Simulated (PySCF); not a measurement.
# C3H3BN2 (SMILES CB(C#N)C#N): levels of theory compared

Wanted: a comparison of 3 runs (r2SCAN/def2-SVP, wB97M-V/def2-SVP, CCSD(T)/def2-SVP) of C3H3BN2. Input form: a Python script.

The calculation is run with PySCF 2.14.0.

### Step 1. The structure to begin with

C3H3BN2: 9 atoms, total charge 0, spin state singlet. As SMILES, `CB(C#N)C#N`. The coordinates come from a PBE0-D4/def2-TZVP relaxation.

Bond lengths: C1–B2 1.544 Å, B2–C3 1.532 Å, C3–N4 1.152 Å, B2–C5 1.532 Å, C5–N6 1.152 Å, C1–H7 1.102 Å, C1–H8 1.090 Å, C1–H9 1.090 Å. Some angles: C1–B2–C3 121.5°, C1–B2–C5 121.5°, C3–B2–C5 116.9°, B2–C3–N4 178.2°, B2–C5–N6 178.3°, B2–C1–H7 105.6°, B2–C1–H8 113.4°, B2–C1–H9 113.5°, H7–C1–H8 106.3°, H7–C1–H9 106.4°.

### Step 2. A single-point energy at r2SCAN/def2-SVP (run 1)

input.py reads:

```python
# CB(C#N)C#N
from pyscf import gto, dft

mol = gto.M(
    atom='''
C     -0.744552    -1.097742     1.861758
B      0.305191     0.299333    -0.474321
C      1.564693    -1.131946    -2.653364
N      2.508422    -2.264837    -4.256230
C      0.041952     3.167748    -0.768174
N     -0.179146     5.328461    -0.927100
H     -2.709678    -1.594362     1.379878
H      0.220531    -2.874840     2.256522
H     -0.840361     0.080880     3.548906
''',
    max_memory=1860,
    basis='def2-svp',
    charge=0,
    unit='bohr',
    verbose=3,
)

ks = dft.RKS(mol, xc='r2scan')
ks.conv_tol = 1e-10
ks.grids.level = 5
ks.kernel()
if not ks.converged:
    ks = ks.newton().run(ks.mo_coeff, ks.mo_occ)

energy = ks.e_tot
print(f'total energy: {energy:.8f} hartree')
```

Started as:

```
$ OMP_NUM_THREADS=1 python input.py
```

The program printed:

```text
<dir> SyntaxWarning: invalid escape sequence '\W'
  S = {(paw_set(r)[0], bool(re.search(r"spin_orbit\W+true|paw_fr", str((r.get("files") or {}).get("input") or "")) or re.search("(?i)spin.orbit\W+(value\W+)?(true|yes)|value\W+spin-orbit", json.dumps(r.get("inputs"), default=str)))) for r in records}
converged SCF energy = -250.117478795594
total energy: -250.11747880 hartree
```

Wall time 26 s (1 thread of Intel Xeon 6975P-C (Granite Rapids), shared host); peak memory 0.56 GiB.

### Step 3. The energy at wB97M-V/def2-SVP (run 2)

input.py reads:

```python
from pyscf import gto, dft

mol = gto.Mole()
mol.atom = '''
C     -0.744552    -1.097742     1.861758
B      0.305191     0.299333    -0.474321
C      1.564693    -1.131946    -2.653364
N      2.508422    -2.264837    -4.256230
C      0.041952     3.167748    -0.768174
N     -0.179146     5.328461    -0.927100
H     -2.709678    -1.594362     1.379878
H      0.220531    -2.874840     2.256522
H     -0.840361     0.080880     3.548906
'''
mol.max_memory = 1860
mol.spin = 0
mol.verbose = 4
mol.basis = 'def2-svp'
mol.unit = 'bohr'
mol.build()

ks = dft.RKS(mol)
ks.xc = 'wb97m-v'
ks.grids.level = 5
ks.nlcgrids.level = 1
ks.conv_tol = 1e-10
ks.kernel()
if not ks.converged:
    ks = ks.newton().run(ks.mo_coeff, ks.mo_occ)

energy = ks.e_tot
print('E = %.10f Eh' % energy)
```

Started as:

```
$ OMP_NUM_THREADS=1 python input.py
```

The program printed:

```text
<dir> SyntaxWarning: invalid escape sequence '\W'
  S = {(paw_set(r)[0], bool(re.search(r"spin_orbit\W+true|paw_fr", str((r.get("files") or {}).get("input") or "")) or re.search("(?i)spin.orbit\W+(value\W+)?(true|yes)|value\W+spin-orbit", json.dumps(r.get("inputs"), default=str)))) for r in records}

PySCF version 2.14.0

[... 91 lines left out ...]
converged SCF energy = -250.183924930896
E = -250.1839249309 Eh
```

Run time: 89 s. Hardware: 1 thread of Intel Xeon 6975P-C (Granite Rapids), shared host; peak memory 0.56 GiB.

### Step 4. The energy at CCSD(T)/def2-SVP (run 3)

geometry.xyz reads:

```xyz
9

C     -0.394000    -0.580900     0.985200
B      0.161500     0.158400    -0.251000
C      0.828000    -0.599000    -1.404100
N      1.327400    -1.198500    -2.252300
C      0.022200     1.676300    -0.406500
N     -0.094800     2.819700    -0.490600
H     -1.433900    -0.843700     0.730200
H      0.116700    -1.521300     1.194100
H     -0.444700     0.042800     1.878000
```

run.py reads:

```python
# CB(C#N)C#N
from pyscf import gto, scf, cc

system = gto.M(
    atom='geometry.xyz',
    charge=0,
    verbose=3,
    basis='def2-svp',
    max_memory=1860,
)

mf = scf.RHF(system)
mf.conv_tol = 1e-10
mf.kernel()
if not mf.converged:
    mf = mf.newton().run(mf.mo_coeff, mf.mo_occ)

mycc = cc.CCSD(mf, frozen=6)
mycc.kernel()
e_t = mycc.ccsd_t()
e_tot = mycc.e_tot + e_t
print('Final energy', e_tot)
```

Started as:

```
$ OMP_NUM_THREADS=1 python run.py
```

The program printed:

```text
<dir> SyntaxWarning: invalid escape sequence '\W'
  S = {(paw_set(r)[0], bool(re.search(r"spin_orbit\W+true|paw_fr", str((r.get("files") or {}).get("input") or "")) or re.search("(?i)spin.orbit\W+(value\W+)?(true|yes)|value\W+spin-orbit", json.dumps(r.get("inputs"), default=str)))) for r in records}
converged SCF energy = -248.748598397798
E(CCSD) = -249.5440112829628  E_corr = -0.7954128851645863
CCSD(T) correction = -0.0330844798093461
Final energy -249.57709576277216
```

Run time: 28 s. Hardware: 1 thread of Intel Xeon 6975P-C (Granite Rapids), shared host; peak memory 0.68 GiB.

### Step 5. The series

| run | level | nlc grid | integration grid | energy (Eh) | dipole moment (D) of the reference | HOMO energy (eV) | LUMO energy (eV) | wall time |
| --- | --- | --- | --- | --- | --- | --- | --- | --- |
| 1 | r2SCAN/def2-SVP | – | 5 | -250.117479 | 3.60 | -9.03 | -4.36 | 26 s |
| 2 | wB97M-V/def2-SVP | 1 | 5 | -250.183925 | 3.51 | -12.44 | -1.53 | 89 s |
| 3 | CCSD(T)/def2-SVP | – | – | -249.577096 | 3.69 | -13.52 | -0.03 | 28 s |

### Step 6. Outcome

| quantity | value |
| --- | --- |
| run 3: total energy | -249.57710 Eh |
| run 3: dipole moment (Hartree–Fock density) | 3.69 D |
| run 3: HOMO energy (Hartree–Fock orbitals) | -13.52 eV |
| run 3: LUMO energy (Hartree–Fock orbitals) | -0.03 eV |
| run 3: HOMO–LUMO gap (Hartree–Fock orbitals) | 13.49 eV |
| run 3: correlation energy (6 core orbitals frozen) | -828.5 mEh |
| run 3: (T) correction | -33.08 mEh |
| run 3: T1 diagnostic | 0.014 |

What this shows: Totals of different functionals can't be ranked against each other. All runs together took 2.4 min, the longest 89 s.
